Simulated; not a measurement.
# GdRe (CsCl type): response to moved atoms and strain, part 2 of 3

Aim: move atoms of GdRe (CsCl type) or strain its cell, and read the forces, the stress and the rise in energy. The cell was built by placing the elements on the sites of a structure type; the runs don't test whether it is the stable form.

DFT PBE+U (U_eff = 6 eV on Gd 4f), scalar-relativistic, plane waves, PAW.

### 3 Strain e4 = +0.01, atoms carried along

Contents of input.yaml:

```yaml
crystal:
  lattice:
    - [3.4753604083, 0.0, 0.0]
    - [0.0, 3.4753604083, 0.017376802]
    - [0.0, 0.017376802, 3.4753604083]
  atoms:
    - { symbol: Gd, position: [0.0, 0.0, 0.0], spin: 7.79 }
    - { symbol: Re, position: [0.5, 0.5, 0.5] }
basis:
  ecutwfc: 420
  ecutrho_ratio: 4
kpoints:
  mp_grid: { grid: [8, 8, 8] }
hamiltonian:
  xc: pbe
  hubbard:
    sites:
      - { species: Gd, l: f, u_eff: 6.0, starting_ns: start.occupation_matrices }
    ns_hold: { iters: 6 }
scf:
  occupations: { method: gaussian, width: 0.05 }
  lower_state_search: "off"
output:
  forces: true
  stress: true
  eigenvalues: true
  populations: true
  hubbard: { sites: [{ species: Gd, l: f }] }
magnetization:
  spin_polarized: true
```

start.occupation_matrices holds the open shells' occupation matrices from the neighbouring geometry.

On the command line:

```bash
$ dft run input.yaml --threads 2 --pin off --max-ram 2662MiB --backend cpu --events-out ev --progress --plain --runs-dir out
```

Log:

```text
Warning: RAYON_NUM_THREADS=2 ignored (pool sized by the plan → 2); use --threads N
Gd: projections on atomic orbitals take those of the free atom [Kr 4d10] 4f7 5s2 5p6 5d1 6s2, of charge +0.00 (hamiltonian.pseudopotentials.projection_atoms); the dataset's partial waves leave at most 2.5e-4 of an orbital's norm unspanned inside its sphere
Re: projections on atomic orbitals take those of the free atom [Kr 4d10 4f14] 5s2 5p6 5d5 6s2, of charge +0.00 (hamiltonian.pseudopotentials.projection_atoms); the dataset's partial waves leave at most 7.1e-5 of an orbital's norm unspanned inside its sphere
hamiltonian.hubbard.sites[].starting_ns: atoms 0 take their starting occupation matrices from start.occupation_matrices, whose run converged (SHA-256 )
Engine: dft, aarch64-unknown-linux-gnu
Pseudopotentials: kind: paw
Pseudopotential: Gd, paw, valence charge 18, recommended cutoff 420 eV (normal), Gd.paw
Pseudopotential: Re, paw, valence charge 15, recommended cutoff 420 eV (normal), Re.paw
Functional definition: PBE
  parameter kappa = 0.804
  parameter beta = 0.06672455060314922
  exchange = pbe_x(kappa = kappa, mu = beta*pi^2/3)
  correlation = pbe_c(beta = beta)
Crystal: 2 atoms, lattice volume = 41.975 Å³
Basis set: ecut = 420 eV, 803 PW (Γ), exchange–correlation on 48×48×48 points (8 copies of the dense FFT grid, shifted against one another)
Bands: 25, of which v1, the nominal top of the filled ones, is band 17 counted from 1 (16 counted from 0)
Symmetry: 8 space group operations
Space group: Cmmm (ITA 65), of the structure as read, at distance tolerance 3.5e-5 Å
Magnetic group: BNS 65.481 (UNI 579), of the structure as read, at distance tolerance 3.5e-5 Å
k-points: 105 of 512
Non-local potential: Gd, projectors of the file, l = 0: 3, l = 1: 2, l = 2: 2, l = 3: 3
Non-local potential: Re, projectors of the file, l = 0: 3, l = 1: 2, l = 2: 2, l = 3: 1
PAW form: soft (Blöchl's): semilocal exchange-correlation on the pseudo side does not see the compensation charge
PAW one-centre angular grid: Gd, 590 points (default); XC on 64 Gauss nodes
PAW one-centre angular grid: Re, 590 points (default); XC on 64 Gauss nodes
Initial density: superposition of atomic densities (chi_scale 0.1, normalization cell)
Starting moments: Σ|m| = 7.79 μB on 1 of 2 sites
Initial wavefunctions: pseudopotential atomic-orbital guess
Functional: x = pbe(κ = 0.804, μ = 0.2195149727645171), c = pbe(β = 0.06672455060314922)
SCF iter   1: F=—  HF=-20196.499272 eV  |F-HF|=—  |Δ(HF+E_count)|=         —  Δρ=2.44e-1 (↑1.84e-1 ↓2.44e-1)  dr2=1.79e0  dr2_m=1.75e1  M=7.730 μB ∫|m|=7.753 μB  β_m=1.00  ethr=3.10e-3  ⟨swp⟩=5.5  Hψ=19843  notcnv=0
preconditioner: auto → Kerker (q_TF=auto, 2.621 Å⁻¹)  [metal: Δε(μ)=0.012 eV  Ē_g=11.290 eV  σ=0.050 eV  W_gap=0.14  n_scr=18 (ndim 8)  ℏωp=27.5 eV  f_vac=0.000  D(μ)=2.73/eV (n_scr^D=26)]
spin=Collinear: Kerker preconditioning applied to the charge; magnetization (m = ρ↑ − ρ↓) channel mixes plain (no charge-response kernel on spin).
SCF iter   2: F=—  HF=-20193.393748 eV  |F-HF|=—  |Δ(HF+E_count)|=    3.11e0  Δρ=3.97e-2 (↑1.46e-2 ↓3.97e-2)  dr2=6.54e-1  dr2_m=1.53e-1  M=7.438 μB ∫|m|=7.476 μB  β_m=0.30  ethr=3.10e-3  ⟨swp⟩=2.5  Hψ=12167  notcnv=0  defer=186
SCF iter   3: F=—  HF=-20196.395339 eV  |F-HF|=—  |Δ(HF+E_count)|=    3.00e0  Δρ=2.05e-2 (↑1.61e-2 ↓2.05e-2)  dr2=6.48e-2  dr2_m=1.15e-1  M=7.386 μB ∫|m|=7.430 μB  β_m=0.30  ethr=1.98e-3  ⟨swp⟩=2.5  Hψ=10126  notcnv=0  defer=204
SCF iter   4: F=—  HF=-20197.686322 eV  |F-HF|=—  |Δ(HF+E_count)|=    1.29e0  Δρ=1.38e-2 (↑1.38e-2 ↓1.20e-2)  dr2=1.59e-2  dr2_m=6.07e-2  M=7.342 μB ∫|m|=7.397 μB  β_m=0.30  ethr=1.96e-4  ⟨swp⟩=2.8  Hψ=11633  notcnv=0  defer=195
SCF iter   5: F=—  HF=-20198.285233 eV  |F-HF|=—  |Δ(HF+E_count)|=   5.99e-1  Δρ=9.48e-3 (↑9.48e-3 ↓7.25e-3)  dr2=1.42e-3  dr2_m=2.64e-2  M=7.308 μB ∫|m|=7.380 μB  β_m=0.30  ethr=4.81e-5  ⟨swp⟩=3.0  Hψ=10962  notcnv=0  defer=195
SCF iter   6: F=—  HF=-20198.567795 eV  |F-HF|=—  |Δ(HF+E_count)|=   2.83e-1  Δρ=7.29e-3 (↑7.29e-3 ↓4.41e-3)  dr2=2.73e-3  dr2_m=1.29e-2  M=7.284 μB ∫|m|=7.369 μB  β_m=0.30  ethr=4.29e-6  ⟨swp⟩=2.1  Hψ=9795  notcnv=0  defer=195
Mixer restart at iter 6: flushing history
spin-set hold released at iteration 6 (site moments contracting): the magnetisation degrees of freedom join the quasi-Newton model from the next iteration; the mixer history was flushed
SCF iter   7: F=—  HF=-20198.708081 eV  |F-HF|=—  |Δ(HF+E_count)|=   1.40e-1  Δρ=5.49e-3 (↑5.49e-3 ↓2.73e-3)  dr2=2.53e-3  dr2_m=6.31e-3  M=7.264 μB ∫|m|=7.362 μB  β_m=0.30  ethr=4.29e-6  ⟨swp⟩=2.1  Hψ=9989  notcnv=0  defer=195
Mixer restart at iter 7: flushing history
SCF iter   8: F=—  HF=-20198.848490 eV  |F-HF|=—  |Δ(HF+E_count)|=         —  Δρ=1.78e-3 (↑1.01e-3 ↓1.78e-3)  dr2=4.93e-4  dr2_m=6.60e-4  M=7.204 μB ∫|m|=7.349 μB  β_m=0.30  ethr=4.29e-6  ⟨swp⟩=2.6  Hψ=10379  notcnv=0  defer=195
SCF iter   9: F=—  HF=-20198.848452 eV  |F-HF|=—  |Δ(HF+E_count)|=   3.82e-5  Δρ=1.37e-3 (↑9.96e-4 ↓1.37e-3)  dr2=1.37e-4  dr2_m=5.17e-4  M=7.195 μB ∫|m|=7.352 μB  β_m=0.57  ethr=1.49e-6  ⟨swp⟩=2.1  Hψ=8703  notcnv=0  defer=195
SCF iter  10: F=—  HF=-20198.848954 eV  |F-HF|=—  |Δ(HF+E_count)|=   5.02e-4  Δρ=7.64e-4 (↑7.64e-4 ↓7.50e-4)  dr2=4.00e-6  dr2_m=2.20e-4  M=7.166 μB ∫|m|=7.365 μB  β_m=0.69  ethr=4.15e-7  ⟨swp⟩=2.1  Hψ=8599  notcnv=0  defer=195
SCF iter  11: F=—  HF=-20198.849292 eV  |F-HF|=—  |Δ(HF+E_count)|=   3.39e-4  Δρ=6.58e-4 (↑5.58e-4 ↓6.58e-4)  dr2=1.09e-5  dr2_m=1.41e-4  M=7.137 μB ∫|m|=7.380 μB  β_m=0.84  ethr=1.21e-8  ⟨swp⟩=3.1  Hψ=9684  notcnv=0  defer=195
SCF iter  12: F=—  HF=-20198.849504 eV  |F-HF|=—  |Δ(HF+E_count)|=   2.11e-4  Δρ=4.73e-4 (↑4.73e-4 ↓4.53e-4)  dr2=2.62e-6  dr2_m=8.20e-5  M=7.115 μB ∫|m|=7.395 μB  β_m=0.46  ethr=1.21e-8  ⟨swp⟩=3.0  Hψ=9183  notcnv=0  defer=195
SCF iter  13: F=—  HF=-20198.849713 eV  |F-HF|=—  |Δ(HF+E_count)|=   2.09e-4  Δρ=2.40e-4 (↑2.24e-4 ↓2.40e-4)  dr2=1.53e-6  dr2_m=2.03e-5  M=7.081 μB ∫|m|=7.419 μB  β_m=0.95  ethr=7.93e-9  ⟨swp⟩=3.4  Hψ=10078  notcnv=0  defer=195
SCF iter  14: F=—  HF=-20198.849769 eV  |F-HF|=—  |Δ(HF+E_count)|=   5.66e-5  Δρ=2.16e-5 (↑2.16e-5 ↓1.81e-5)  dr2=2.87e-7  dr2_m=1.08e-7  M=7.054 μB ∫|m|=7.439 μB  β_m=0.97  ethr=4.62e-9  ⟨swp⟩=3.6  Hψ=10419  notcnv=0  defer=195
iter 15 met the thresholds in force, and the SCF goes on: an eigenvalue changes by 0.80 meV, over its tolerance of 0.50 meV (output.eigenvalues, Limitations)
SCF iter  15: F=-20198.849769 eV  HF=-20198.849769 eV  |F-HF|=3.35e-10  |Δ(HF+E_count)|=   2.46e-7  Δρ=8.50e-6 (↑8.50e-6 ↓6.81e-6)  dr2=3.22e-8  dr2_m=1.55e-8  M=7.054 μB ∫|m|=7.438 μB  β_m=0.99  ethr=3.03e-10  ⟨swp⟩=10.2  Hψ=25388  notcnv=0
SCF iter  16: F=-20198.849769 eV  HF=-20198.849769 eV  |F-HF|=5.28e-10  |Δ(HF+E_count)|=   2.49e-8  Δρ=1.81e-6 (↑1.81e-6 ↓1.24e-6)  dr2=8.30e-10  dr2_m=6.46e-10  M=7.054 μB ∫|m|=7.438 μB  ethr=9.76e-11  ⟨swp⟩=3.1  Hψ=19349  notcnv=0
SCF 1 converged in 16 iterations: F = -20198.849769 eV  dr2 = 8.30e-10
SCF converged after 16 iterations
an eigenvalue changed by more than its tolerance at an iteration that met the thresholds in force, so the SCF went on 1 time: the last check found none over its tolerance
Magnetization: 7.0545 μB (20.0272 up, 12.9728 down)
Absolute magnetization: 7.4382 μB (∫|ρ↑−ρ↓|, with the PAW one-centre terms)
Spin contamination: 0.1371 ħ² per cell (⟨S²⟩ above its minimum at these occupations)
Per-site moments (μB) at R_I (Å): [(7.083913631728964, 1.2373870937791187), (-0.18995210794793352, 1.2373870937791187)]
Free energy (F): -20198.849769 eV
Harris-Foulkes:  -20198.849769 eV  (|F-HF|=5.28e-10)
Internal energy: -20198.845921 eV  (E = F + TS)
E sigma→0 (E₀):  -20198.847845 eV
Entropy (-TS):   -0.003848 eV (-1.924 meV/atom)
Fermi energy:    17.482556 eV
--- Per-component energies (eV) ---
  E_band       = -93.570547
  E_kinetic    = 946.736159
  E_local      = -2675.415102  (includes V_loc(G=0)·N_el)
  E_nonlocal   = 337.846276
  E_hartree    = 1060.296336
  E_xc         = -637.286712
  E_vxc        = -557.299878  (∫ρ·V_xc dr)
  E_hubbard    = 0.125326  (on-site DFT+U / exact-exchange correction)
  E_vhub       = -20.817456  (the Hubbard potential's part of the band-sum identity)
  E_paw        = -15107.023392  (= ΣΔE_a)
  E_vpaw       = -245.213448  (= ΣTr[D̂ρ^β])
  E_aug_tail   = -0.000074  (compensation charges beyond the density's cutoff)
  E_ewald      = -4124.124739
  E_smearing   = -0.003848  (= −TS)
  E_closure    = 0.000000  (closes the sum)
  Σ components = -20198.849769   (vs F -20198.849769, Δ=0.00e0)
--- Specified on-site occupations, and those of the state reported ---
  electrons in the specified blocks: 7.0227 specified, 7.0227 found
  site 0 (l=f) ↓: largest change of an orbital's occupation 0.0001; electrons 0.0323 specified, 0.0323 found; spectral distance 0.0001
  site 0 (l=f) ↑: largest change of an orbital's occupation 0.0000; electrons 6.9904 specified, 6.9904 found; spectral distance 0.0000
--- Forces (eV/Å), atoms counted from 1 ---
  atom   1  Gd     0.00000000    -0.00000000     0.00000000
  atom   2  Re     0.00000000    -0.00000000    -0.00000000
  max |Σ_I F_I| component: 6.51e-30 eV/Å
--- Stress (GPa, compression-positive) ---
       -0.032022       0.000000       0.000000
        0.000000      -0.067739      -0.388939
        0.000000      -0.388939      -0.067739
  P = ⅓ Tr σ = -0.0558 GPa (-0.558 kbar)
--- Band table (eV; the first three rows and the last of 210) ---
  k-point 0 ↑: bands = ["-61.4418", "-26.3461", "-23.3189", "-23.3158", "-23.3129", "-3.5728", "-3.5691", "-3.5655", "10.9610", "10.9617", "10.9623", "11.0071", "11.0088", "11.0104", "11.0375", "11.2084", "14.2223", "14.2234", "17.5444", "17.5909", "17.6401", "21.2314", "21.2332", "24.6702", "24.7392"]
  k-point 1 ↑: bands = ["-61.4417", "-26.3434", "-23.3219", "-23.3149", "-23.3135", "-3.6679", "-3.5656", "-3.5656", "10.9434", "10.9660", "10.9660", "10.9891", "11.0122", "11.0122", "11.0291", "11.5390", "14.3905", "14.4780", "17.5602", "17.5719", "17.7102", "20.8118", "21.3642", "23.2611", "23.2613"]
  k-point 2 ↑: bands = ["-61.4413", "-26.3368", "-23.3318", "-23.3126", "-23.3120", "-3.8974", "-3.5573", "-3.5573", "10.9026", "10.9485", "10.9685", "10.9685", "11.0091", "11.0284", "11.0284", "12.4478", "14.8642", "15.0778", "17.5550", "17.5558", "17.9769", "19.8011", "21.2967", "21.6488", "21.6507"]
  k-point 104 ↓: bands = ["-61.5327", "-23.4898", "-23.4875", "-23.4857", "-23.1150", "-1.8566", "-1.8563", "-1.8560", "16.7366", "16.7654", "16.7948", "17.1440", "17.1804", "17.2167", "19.3444", "19.3452", "20.3592", "22.1727", "22.1775", "22.1820", "22.3139", "22.3152", "22.3161", "23.4354", "26.5696"]
Occupation matrices written to <dir>
--- Löwdin populations: 2 sites ---
  site symbol       q [e]    m [muB]
     0     Gd     18.1407     7.2699
     1     Re     14.7737    -0.2219
  spilling = 0.002592 (of n_electrons = 33.000000)
--- Occupation matrices: 1 shell (run DFT+U table (all-electron-ortho-atomic); ε = 9.59e-5) ---
  Gd0 f_4F: site group D2h (mmm)
  Gd0 f_4F up     Tr n = 6.9904  λ = 0.997 0.998 0.998 0.998 0.999 0.999 0.999  [xyz 1.00 (A2u 1.00) B3u(1.00) | 3× z3 0.33 (T1u 1.00) B2u(0.33) | 3× z(x2-y2) 0.33 (T2u 1.00) Au(0.33)]
  Gd0 f_4F dn     Tr n = 0.0323  λ = 0.003 0.003 0.003 0.005 0.006 0.006 0.006  [3× z3 0.33 (T1u 1.00) B2u(0.33) | xyz 1.00 (A2u 1.00) B3u(1.00) | 3× z(x2-y2) 0.33 (T2u 1.00) Au(0.33)]
  specified occupation → Gd0 f_4F up: matrix, ‖Δ‖_F = 0.0001, Tr Δ = +0.0000, displaced = 0.0001, d_λ = 0.0000; orbital distance = 0.0223
  specified occupation → Gd0 f_4F dn: matrix, ‖Δ‖_F = 0.0002, Tr Δ = -0.0000, displaced = 0.0003, d_λ = 0.0001; orbital distance = 0.0000
  Tr n, λ and their labels are of the run-group-symmetrised matrices; stabiliser: 8 of 16 elements of G0×{1,Θ} (closed), max defect 2.9e-15 at τ = 2.0e-5
```

Run time: 12 s. Hardware: 2 threads of Arm Neoverse V2, shared host; peak memory 0.53 GiB.

Read off: volume 20.987 Å³/atom, pressure -0.06 GPa, metallic, spin moments in the atoms' spheres Gd 7.08; Re -0.19 μB.

(Part 2 of 3 ends here.)
